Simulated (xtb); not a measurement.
**GFN2-xTB run of InGeH4Cl (SMILES [Cl][InH][GeH3])**

What is the vertical ionisation energy of InGeH4Cl at GFN2-xTB? 

The calculation is run with xtb 6.7.1.

11 further runs of the same task are left out: 11 set aside as unsound or not needed.

## (1) The molecule

InGeH4Cl has 7 atoms, charge 0, and is taken as a singlet. SMILES: `[Cl][InH][GeH3]`. Geometry: a GFN2-xTB relaxation, a rough one for these elements and not checked as a minimum.

Bond lengths: Cl1–In2 2.300 Å, In2–Ge3 2.606 Å, In2–H4 1.746 Å, Ge3–H5 1.516 Å, Ge3–H6 1.515 Å, Ge3–H7 1.512 Å. Angles: Cl1–In2–Ge3 116.5°, Cl1–In2–H4 114.1°, Ge3–In2–H4 129.3°, In2–Ge3–H5 112.3°, In2–Ge3–H6 111.3°, In2–Ge3–H7 119.8°, H5–Ge3–H6 103.7°, H5–Ge3–H7 104.0°, H6–Ge3–H7 104.2°.

## (2) Energy and forces at GFN2-xTB

Contents of input.inp:

```
$chrg 0
$spin 0
$end
```

Contents of input.xyz:

```xyz
7
ClGeH4In
Cl    -2.731880    -1.553780    -0.015670
In    -0.442930    -1.383850     0.124170
Ge     0.561280     1.013140    -0.071300
H      0.373840    -2.910430     0.346190
H      0.342460     1.619100    -1.443650
H     -0.135620     1.981090     0.863430
H      2.032850     1.234730     0.196820
```

Launch:

```sh
xtb input.xyz -I input.inp --grad --parallel 1 | tee xtb.out
```

What it wrote:

```text
* xtb version 6.7.1
[...]
          :  # basis functions                  34          :
[...]
          :  # electrons                        18          :
[...]
          :  Hamiltonian                  GFN2-xTB          :
[...]
          :  net charge                          0          :
          :  unpaired electrons                  0          :
[...]
   *** convergence criteria satisfied after 14 iterations ***
[...]
         ::                     SUMMARY                     ::
         :::::::::::::::::::::::::::::::::::::::::::::::::::::
         :: total energy              -9.776921564535 Eh    ::
         :: gradient norm              0.000410346877 Eh/a0 ::
         :: HOMO-LUMO gap              3.851684557297 eV    ::
         ::.................................................::
         :: SCC energy                -9.801726297334 Eh    ::
         :: -> isotropic ES            0.011103193368 Eh    ::
         :: -> anisotropic ES          0.001081834972 Eh    ::
         :: -> anisotropic XC          0.000610044334 Eh    ::
         :: -> dispersion             -0.003854383245 Eh    ::
         :: repulsion energy           0.024804732799 Eh    ::
         :: add. restraining           0.000000000000 Eh    ::
         :: total charge              -0.000000000000 e     ::
         :::::::::::::::::::::::::::::::::::::::::::::::::::::
[...]
         9        2.0000           -0.4041967             -10.9988 (HOMO)
        10                         -0.2626499              -7.1471 (LUMO)
[...]
     #   Z          covCN         q      C6AA      α(0)
     1  17          0.787    -0.226   106.161    15.761
     2  49          2.600     0.176   276.554    31.508
     3  32          3.721     0.094   169.950    23.404
     4   1          0.896    -0.071     4.651     3.375
     5   1          0.934     0.008     2.926     2.675
     6   1          0.934     0.010     2.890     2.658
     7   1          0.935     0.010     2.890     2.658
[...]
     #   Z sym  total        # sym  WBO       # sym  WBO       # sym  WBO
 ---------------------------------------------------------------------------
     1  17      1.307 --     2      1.116
     2  49      2.691 --     1      1.116     4      0.679     3      0.622
                             6      0.101
     3  32      3.310 --     7      0.817     5      0.807     6      0.804
                             2      0.622     4      0.174
     4   1      0.995 --     2      0.679     3      0.174
     5   1      1.000 --     3      0.807
     6   1      1.000 --     3      0.804     2      0.101
     7   1      0.979 --     3      0.817
 ---------------------------------------------------------------------------
[...]
molecular dipole:
                 x           y           z       tot (Debye)
 q only:        1.111       0.858      -0.012
   full:        0.895       0.335       0.031       2.429
molecular quadrupole (traceless):
[...]
          | TOTAL ENERGY               -9.776921564535 Eh   |
          | GRADIENT NORM               0.000410346877 Eh/α |
          | HOMO-LUMO GAP               3.851684557297 eV   |
           -------------------------------------------------
[...]
```

Standard error:

```text
normal termination of xtb
```

It took 0.026 s on 1 thread of Arm Neoverse V1, shared host.

## (3) The doublet cation, same level

Contents of coord:

```
$coord
     -5.162505005343     -2.936218657921     -0.029612008373  cl
     -0.837016392380     -2.615097497563      0.234647292895  in
      1.060665479230      1.914557125903     -0.134737472686  ge
      0.706455214430     -5.499915604895      0.654204287084  h
      0.647155608639      3.059655568382     -2.728103119816  h
     -0.256284657022      3.743717528235      1.631646227786  h
      3.841529752445      2.333301537859      0.371935895849  h
$end
```

Launch:

```sh
xtb --grad --gfn2 -c 1 -u 1 -- coord > coord.out
```

What it wrote, shortened:

```text
* xtb version 6.7.1
[...]
          :  # basis functions                  34          :
[...]
          :  # electrons                        17          :
[...]
          :  Hamiltonian                  GFN2-xTB          :
[...]
          :  net charge                          1          :
          :  unpaired electrons                  1          :
[...]
   *** convergence criteria satisfied after 16 iterations ***
[...]
         ::                     SUMMARY                     ::
         :::::::::::::::::::::::::::::::::::::::::::::::::::::
         :: total energy              -9.278155075980 Eh    ::
         :: gradient norm              0.038453628873 Eh/a0 ::
         :: HOMO-LUMO gap              3.938749296957 eV    ::
         ::.................................................::
         :: SCC energy                -9.302959808778 Eh    ::
         :: -> isotropic ES            0.099693617123 Eh    ::
         :: -> anisotropic ES         -0.008353093160 Eh    ::
         :: -> anisotropic XC         -0.002395403107 Eh    ::
         :: -> dispersion             -0.003110267692 Eh    ::
         :: repulsion energy           0.024804732798 Eh    ::
         :: add. restraining           0.000000000000 Eh    ::
         :: total charge               1.000000000000 e     ::
         :::::::::::::::::::::::::::::::::::::::::::::::::::::
[...]
         9        1.0008           -0.5939831             -16.1631 (HOMO)
        10                         -0.4492367             -12.2244 (LUMO)
[...]
molecular dipole:
                 x           y           z       tot (Debye)
 q only:        0.467      -0.178       0.059
   full:        0.023      -0.921       0.113       2.359
molecular quadrupole (traceless):
[...]
          | TOTAL ENERGY               -9.278155075980 Eh   |
          | GRADIENT NORM               0.038453628873 Eh/α |
          | HOMO-LUMO GAP               3.938749296957 eV   |
           -------------------------------------------------
[...]
```

Standard error:

```text
normal termination of xtb
```

It took 0.026 s on 1 thread of Arm Neoverse V1, shared host.

## (4) Results

At GFN2-xTB:

| quantity | value |
| --- | --- |
| singlet InGeH4Cl: total energy | -9.77692 Eh |
| singlet InGeH4Cl: dipole moment | 2.43 D |
| singlet InGeH4Cl: HOMO energy | -11.00 eV |
| singlet InGeH4Cl: LUMO energy | -7.15 eV |
| singlet InGeH4Cl: HOMO–LUMO gap | 3.85 eV |
| singlet InGeH4Cl: dispersion energy | -10.12 kJ/mol |
| singlet InGeH4Cl: largest force on an atom | 0.012 eV/Å |
| singlet InGeH4Cl: mean polarisability (D4 model) | 82.0 bohr³ |
| doublet cation: total energy | -9.27816 Eh |
| doublet cation: HOMO energy (partly filled) | -16.16 eV |
| doublet cation: LUMO energy | -12.22 eV |
| doublet cation: dispersion energy | -8.17 kJ/mol |
| doublet cation: largest force on an atom | 1.569 eV/Å |
| doublet cation: mean polarisability (D4 model) | 77.5 bohr³ |
| vertical ionisation energy (to the doublet cation) | 13.572 eV |

In words: Removing an electron at fixed nuclei costs 13.57 eV (1310 kJ/mol). xTB total energies overstate such differences by several eV unless an empirical shift is taken off; none is applied here.
